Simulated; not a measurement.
# Nb2AlC: one candidate of a structure search, part 3 of 3

Aim: relax a trial structure of Nb2AlC and see where it ends.

DFT PBE, scalar-relativistic, plane waves, PAW. The steps go on from the part before.

## 6. A further run, with the input changed

File input.yaml:

```yaml
crystal:
  lattice:
    - [-1.9622590587, 2.4176847553, 3.4722049095]
    - [1.9622590587, -2.4176847553, 3.4722049095]
    - [1.9622590587, 2.4176847553, -3.4722049095]
  atoms:
    - { symbol: Al, position: [0.5, 0.0, 0.5] }
    - { symbol: Nb, position: [0.7922911943, 0.7922911943, 0.0] }
    - { symbol: Nb, position: [0.2077088057, 0.2077088057, 0.0] }
    - { symbol: C, position: [0.5, 0.5, 0.0] }
basis:
  ecutwfc: 420
kpoints:
  mp_grid: { grid: [16, 16, 16] }
hamiltonian:
  xc: pbe
scf:
  occupations: { method: gaussian, width: 0.1 }
  max_iter: 80
output:
  forces: true
  eigenvalues: true
  stress: true
relax:
  adjacent_minimum: "off"
  f_tol: 0.01
  max_steps: 2
  cell: { stress_tol: 0.05 }
```

Run with:

```sh
> dft run input.yaml --threads 1 --pin off --max-ram 2560MiB --backend cpu --events-out ev --progress --plain --runs-dir out
```

Output:

```text
Warning: RAYON_NUM_THREADS=1 ignored (pool sized by the plan → 1); use --threads N
The last accepted step is kept in <dir> (removed where the run ends without a failure and the disk answers)
Engine: dft, x86_64-unknown-linux-gnu
Pseudopotentials: kind: paw
Pseudopotential: Al, paw, valence charge 3, recommended cutoff 420 eV (normal), Al.paw
Pseudopotential: Nb, paw, valence charge 13, recommended cutoff 420 eV (normal), Nb.paw
Pseudopotential: C, paw, valence charge 4, recommended cutoff 420 eV (normal), C.paw
Functional definition: PBE
  parameter kappa = 0.804
  parameter beta = 0.06672455060314922
  exchange = pbe_x(kappa = kappa, mu = beta*pi^2/3)
  correlation = pbe_c(beta = beta)
Crystal: 4 atoms, lattice volume = 65.890 Å³
Basis set: ecut = 420 eV, 1289 PW (Γ), exchange–correlation on 64×64×64 points (8 copies of the dense FFT grid, shifted against one another)
Bands: 21, of which v1, the nominal top of the filled ones, is band 17 counted from 1 (16 counted from 0)
Symmetry: 8 space group operations
Space group: Immm (ITA 71), of the structure as read, at distance tolerance 4.0e-5 Å
k-points: 621 of 4096
Non-local potential: Al, projectors of the file, l = 0: 2, l = 1: 2, l = 2: 1
Non-local potential: Nb, projectors of the file, l = 0: 3, l = 1: 2, l = 2: 2, l = 3: 1
Non-local potential: C, projectors of the file, l = 0: 2, l = 1: 2, l = 2: 1
PAW form: soft (Blöchl's): semilocal exchange-correlation on the pseudo side does not see the compensation charge
PAW one-centre angular grid: Al, 110 points (default); XC on 64 Gauss nodes
PAW one-centre angular grid: Nb, 590 points (default); XC on 64 Gauss nodes
PAW one-centre angular grid: C, 110 points (default); XC on 64 Gauss nodes
Initial density: superposition of atomic densities (neutral atoms: chi_scale 0, normalization atom), corrected by the library's trained network
Initial wavefunctions: pseudopotential atomic-orbital guess
Functional: x = pbe(κ = 0.804, μ = 0.2195149727645171), c = pbe(β = 0.06672455060314922)
SCF iter   1: F=—  HF=-9890.431082 eV  |F-HF|=—  |Δ(HF+E_count)|=         —  Δρ=1.07e-2  dr2=9.79e-2  ethr=1.77e-3  ⟨swp⟩=5.3  Hψ=61165  notcnv=0
preconditioner: auto → Kerker (q_TF=auto, 2.431 Å⁻¹)  [metal: Δε(μ)=0.005 eV  Ē_g=5.116 eV  σ=0.100 eV  W_gap=0.03  n_scr=14 (ndim 8)  ℏωp=18.9 eV  f_vac=0.000  D(μ)=3.17/eV (n_scr^D=24)]
SCF iter   2: F=—  HF=-9890.414794 eV  |F-HF|=—  |Δ(HF+E_count)|=   1.63e-2  Δρ=5.26e-3  dr2=2.05e-2  ethr=2.97e-4  ⟨swp⟩=1.0  Hψ=18010  notcnv=0
SCF iter   3: F=—  HF=-9890.411181 eV  |F-HF|=—  |Δ(HF+E_count)|=   3.61e-3  Δρ=1.08e-3  dr2=6.51e-4  ethr=6.22e-5  ⟨swp⟩=2.0  Hψ=16788  notcnv=0
SCF iter   4: F=—  HF=-9890.411157 eV  |F-HF|=—  |Δ(HF+E_count)|=   2.43e-5  Δρ=1.88e-4  dr2=3.00e-5  ethr=1.97e-6  ⟨swp⟩=2.3  Hψ=16864  notcnv=0
SCF iter   5: F=—  HF=-9890.411121 eV  |F-HF|=—  |Δ(HF+E_count)|=   3.59e-5  Δρ=4.75e-5  dr2=2.48e-6  ethr=9.10e-8  ⟨swp⟩=2.2  Hψ=16791  notcnv=0  defer=1
SCF iter   6: F=—  HF=-9890.411121 eV  |F-HF|=—  |Δ(HF+E_count)|=   2.09e-8  Δρ=1.35e-5  dr2=1.99e-7  ethr=7.52e-9  ⟨swp⟩=2.6  Hψ=18308  notcnv=0  defer=1
SCF iter   7: F=-9890.411121 eV  HF=-9890.411121 eV  |F-HF|=9.09e-10  |Δ(HF+E_count)|=   1.07e-8  Δρ=3.16e-6  dr2=8.46e-9  ethr=3.03e-10  ⟨swp⟩=4.7  Hψ=44271  notcnv=0
the search or the solves at the SCF's close seem to have found levels that the self-consistency loop had missed (the run counts 1). By its estimate they hold under 1e-12 electrons; where the run keeps them, the occupations were computed again with them
SCF 1 converged in 7 iterations: F = -9890.411121 eV  dr2 = 8.46e-9
relax step   1: F+E_penalty+E_count = -9890.41112097 eV  Δ(F+E_penalty+E_count) = +0.000e0 eV  max|allowed force component| = 6.315e-3 eV/Å  Δτ_max = 0.0000 Å  P = +0.104 GPa  Ω = 65.890 Å³  (7 SCF iters, dr2 threshold 1.00e-7 eV, accepted)
Crystal: 4 atoms, lattice volume = 66.138 Å³
Initial density: handed on by an earlier stage of this run
Initial wavefunctions: those handed on with the density
iter 1 solved again at ethr=8.28e-7 eV; its pass at ethr=3.10e-3 eV (dr2=2.73e-4 eV) is discarded
SCF iter   1: F=—  HF=-9890.411094 eV  |F-HF|=—  |Δ(HF+E_count)|=         —  Δρ=5.97e-4  dr2=3.07e-4  ethr=8.28e-7  ⟨swp⟩=3.1  Hψ=78029  notcnv=0
preconditioner: auto → Kerker (q_TF=auto, 2.430 Å⁻¹)  [metal: Δε(μ)=0.002 eV  Ē_g=5.146 eV  σ=0.100 eV  W_gap=0.01  n_scr=14 (ndim 8)  ℏωp=18.8 eV  f_vac=0.000  D(μ)=3.01/eV (n_scr^D=24)]
SCF iter   2: F=—  HF=-9890.411048 eV  |F-HF|=—  |Δ(HF+E_count)|=   4.58e-5  Δρ=3.22e-4  dr2=9.04e-5  ethr=8.28e-7  ⟨swp⟩=1.5  Hψ=14726  notcnv=0
SCF iter   3: F=—  HF=-9890.410993 eV  |F-HF|=—  |Δ(HF+E_count)|=   5.53e-5  Δρ=6.98e-5  dr2=6.89e-6  ethr=2.74e-7  ⟨swp⟩=2.2  Hψ=16834  notcnv=0
SCF iter   4: F=—  HF=-9890.410991 eV  |F-HF|=—  |Δ(HF+E_count)|=   2.05e-6  Δρ=2.25e-5  dr2=6.06e-7  ethr=2.09e-8  ⟨swp⟩=2.0  Hψ=16635  notcnv=0
SCF iter   5: F=—  HF=-9890.410991 eV  |F-HF|=—  |Δ(HF+E_count)|=   4.51e-8  Δρ=6.69e-6  dr2=3.98e-8  ethr=1.84e-9  ⟨swp⟩=2.0  Hψ=18041  notcnv=0
SCF iter   6: F=—  HF=-9890.410991 eV  |F-HF|=—  |Δ(HF+E_count)|=   4.45e-9  Δρ=1.31e-6  dr2=1.06e-9  ethr=1.20e-10  ⟨swp⟩=2.0  Hψ=17332  notcnv=0
SCF iter   7: F=—  HF=-9890.410991 eV  |F-HF|=—  |Δ(HF+E_count)|=  5.35e-10  Δρ=3.00e-7  dr2=5.28e-11  ethr=3.20e-12  ⟨swp⟩=2.2  Hψ=18671  notcnv=0
SCF iter   8: F=-9890.410991 eV  HF=-9890.410991 eV  |F-HF|=0.00e0  |Δ(HF+E_count)|=  2.36e-11  Δρ=4.89e-8  dr2=1.92e-12  ethr=1.00e-12  ⟨swp⟩=4.0  Hψ=41433  notcnv=0
SCF 2 converged in 8 iterations: F = -9890.410991 eV  dr2 = 1.92e-12
relax step   2: F+E_penalty+E_count = -9890.41099059 eV  Δ(F+E_penalty+E_count) = +1.304e-4 eV  max|allowed force component| = 7.479e-4 eV/Å  Δτ_max = 0.0019 Å  P = -0.354 GPa  Ω = 66.138 Å³  energy of the carried Pulay correction = -1.467e-4 eV  (8 SCF iters, accepted)
Step failed. What follows is not a result of the run: it is the report of the last solve that finished, which converged after 8 SCF iterations.
Free energy (F): -9890.410991 eV
Harris-Foulkes:  -9890.410991 eV  (|F-HF|=0.00e0)
Internal energy: -9890.395950 eV  (E = F + TS)
E sigma→0 (E₀):  -9890.403470 eV
Entropy (-TS):   -0.015040 eV (-3.760 meV/atom)
Fermi energy:    12.436308 eV
--- Per-component energies (eV) ---
  E_band       = -243.682041
  E_kinetic    = 898.095275
  E_local      = -2008.155868  (includes V_loc(G=0)·N_el)
  E_nonlocal   = 279.693236
  E_hartree    = 661.913458
  E_xc         = -437.065966
  E_vxc        = -511.939154  (∫ρ·V_xc dr)
  E_paw        = -6713.488927  (= ΣΔE_a)
  E_vpaw       = -225.202491  (= ΣTr[D̂ρ^β])
  E_aug_tail   = 0.000019  (compensation charges beyond the density's cutoff)
  E_ewald      = -2571.387179
  E_smearing   = -0.015040  (= −TS)
  E_closure    = 0.000000  (closes the sum)
  Σ components = -9890.410991   (vs F -9890.410991, Δ=0.00e0)
--- Forces (eV/Å), atoms counted from 1 ---
  atom   1  Al     0.00000000     0.00000000     0.00000000
  atom   2  Nb     0.00000000     0.00000000    -0.00074788
  atom   3  Nb     0.00000000     0.00000000     0.00074788
  atom   4  C      0.00000000     0.00000000     0.00000000
  max |Σ_I F_I| component: 0.00e0 eV/Å
--- Stress (GPa, compression-positive) ---
       -0.349947       0.000000       0.000000
        0.000000      -0.591238       0.000000
        0.000000       0.000000      -0.449035
  P = ⅓ Tr σ = -0.4634 GPa (-4.634 kbar)
--- Band table (eV; the first three rows and the last of 621) ---
  k-point 0: bands = ["-42.3974", "-42.2875", "-18.7963", "-18.5283", "-18.5204", "-18.3968", "-18.3524", "-18.2109", "0.5124", "7.3628", "7.6321", "8.1397", "8.7541", "10.2054", "11.0086", "12.6911", "13.7685", "13.8138", "14.0663", "14.4556", "15.1033"]
  k-point 1: bands = ["-42.3962", "-42.2886", "-18.7978", "-18.5267", "-18.5139", "-18.3943", "-18.3584", "-18.2178", "0.5446", "7.1508", "7.6169", "8.4121", "8.7743", "10.2407", "11.0385", "12.6788", "13.6780", "13.8167", "13.9638", "14.4225", "15.0470"]
  k-point 2: bands = ["-42.3928", "-42.2916", "-18.8020", "-18.5323", "-18.4861", "-18.3864", "-18.3794", "-18.2334", "0.6375", "6.7820", "7.6176", "8.8317", "8.9163", "10.3428", "11.1136", "12.6444", "13.2868", "13.7915", "13.8655", "14.3214", "14.9541"]
  k-point 620: bands = ["-42.3467", "-42.3376", "-18.8663", "-18.5899", "-18.5730", "-18.3510", "-18.3039", "-18.1567", "1.1371", "7.8587", "8.0093", "8.6366", "9.3461", "10.0553", "10.5989", "11.6224", "11.9930", "12.9149", "13.1429", "13.5666", "14.7539"]
End of that report.
this run last wrote the structure of step 2 to <dir>
Error: variable-cell relaxation did not converge after 2 steps: max|allowed force component| = 7.48e-4 eV/Å (threshold 1.0e-2), largest principal stress residual = 4.91e-1 GPa on the free part of the cell (threshold 5.0e-2). Raise `relax.max_steps` over both its present limit and 2, loosen the thresholds, or start from a cell closer to the target (`relax.cell.p_target` or `relax.cell.sigma_target`). Where this run's directory can be resumed (`checkpoint.write`), a resume goes on for up to `relax.max_steps` more
```

Run time: 48 s. Hardware: 1 thread of Intel Xeon 6975P-C (Granite Rapids), shared host; peak memory 0.95 GiB.

## 7. Why it ended so

The relaxation stopped after 2 steps. The forces met their tolerance, but the stress was still 0.491 GPa off (tolerance 0.05). The cell it reached is not the equilibrium one.

In the input, relax.max_steps is 2. The cap on geometry steps is too low for this start.

What to do: set relax.max_steps to 80.

## 8. Results

This closing draws on all 3 parts. Changes of volume or cell count from the first structure of part 1.

| quantity | value |
| --- | --- |
| symmetry at the end (tolerance 0.05 Å) | space group Immm (No. 71) |
| conventional cell | a = 3.923 Å, b = 4.849 Å, c = 6.934 Å, α = 90.00°, β = 90.00°, γ = 90.00° |
| volume | 16.49 Å³/atom |
| energy over the elements | +0.65 eV/atom |
| gap on the mesh | none (metal) |

In words: The space group Immm (No. 71) is kept, and the volume per atom shrinks by 4.8 % from the first guess. With a positive formation energy it can't be a ground state. No finished test with a distortion of lower symmetry is shown, so the end may be a saddle point. Other magnetic orders were not searched.
